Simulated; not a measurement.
# VCrO4: the cost of one run

Method: DFT PBE+U (U_eff = 3.2 eV on V 3d, 3.7 eV on Cr 3d), scalar-relativistic, plane waves, PAW.

4 further runs of the same task are left out: 4 set aside as unsound or not needed.

## 1. Starting point

Symmetry: Cmcm, No. 63, orthorhombic system. Conventional cell: a = 5.568 Å, b = 8.208 Å, c = 5.977 Å, α = 90.00°, β = 90.00°, γ = 90.00°. V (site symmetry m2m) has 4 O at 1.63 to 1.71 Å as nearest neighbours. Cr (site symmetry 2/m) is surrounded by 6 O at 1.98 to 2.05 Å. O (site symmetry m) has 1 V at 1.63 Å and 1 Cr at 1.98 Å as nearest neighbours. Around O (site symmetry m) lie 1 V at 1.71 Å and 2 Cr at 2.05 Å.

Coordinates:

```
CELL_PARAMETERS angstrom
2.78400 -4.10400 0.00000
2.78400 4.10400 0.00000
0.00000 0.00000 5.97700
ATOMIC_POSITIONS crystal
V 0.64500 0.35500 0.25000
V 0.35500 0.64500 0.75000
Cr 0.00000 0.00000 0.00000
Cr 0.00000 0.00000 0.50000
O 0.75900 0.24100 0.02600
O 0.24100 0.75900 0.52600
O 0.24100 0.75900 0.97400
O 0.75900 0.24100 0.47400
O 0.77600 0.72600 0.25000
O 0.22400 0.27400 0.75000
O 0.72600 0.77600 0.75000
O 0.27400 0.22400 0.25000
```

Starting moments: V 1.00; Cr 2.00 μB.

## 2. First run, at the start cell

The input, input.yaml:

```yaml
crystal:
  lattice:
    - [2.784, -4.104, 0.0]
    - [2.784, 4.104, 0.0]
    - [0.0, 0.0, 5.977]
  atoms:
    - { symbol: V, position: [0.645, 0.355, 0.25], spin: 1.0 }
    - { symbol: V, position: [0.355, 0.645, 0.75], spin: 1.0 }
    - { symbol: Cr, position: [0.0, 0.0, 0.0], spin: 2.0 }
    - { symbol: Cr, position: [0.0, 0.0, 0.5], spin: 2.0 }
    - { symbol: O, position: [0.759, 0.241, 0.026] }
    - { symbol: O, position: [0.241, 0.759, 0.526] }
    - { symbol: O, position: [0.241, 0.759, 0.974] }
    - { symbol: O, position: [0.759, 0.241, 0.474] }
    - { symbol: O, position: [0.776, 0.726, 0.25] }
    - { symbol: O, position: [0.224, 0.274, 0.75] }
    - { symbol: O, position: [0.726, 0.776, 0.75] }
    - { symbol: O, position: [0.274, 0.224, 0.25] }
basis:
  ecutwfc: 420
  ecutrho_ratio: 4
kpoints:
  mp_grid: { grid: [3, 3, 3] }
hamiltonian:
  xc: pbe
  hubbard:
    sites:
      - { species: V, l: d, u_eff: 3.25 }
      - { species: Cr, l: d, u_eff: 3.7 }
scf:
  occupations: { method: gaussian, width: 0.05 }
output:
  forces: true
  stress: true
  eigenvalues: true
  populations: true
  hubbard: { sites: [{ species: V, l: d }, { species: Cr, l: d }] }
magnetization:
  spin_polarized: true
```

Started as:

```console
dft run input.yaml --threads 8 --pin off --max-ram 22528MiB --backend cpu --events-out ev --progress --plain --runs-dir out
```

**Question.** How long does this run take on 8 threads of Intel Xeon Platinum 8488C (Sapphire Rapids), shared host, and how much memory does it need?

About 3.8 s, with a peak of 0.82 GiB.
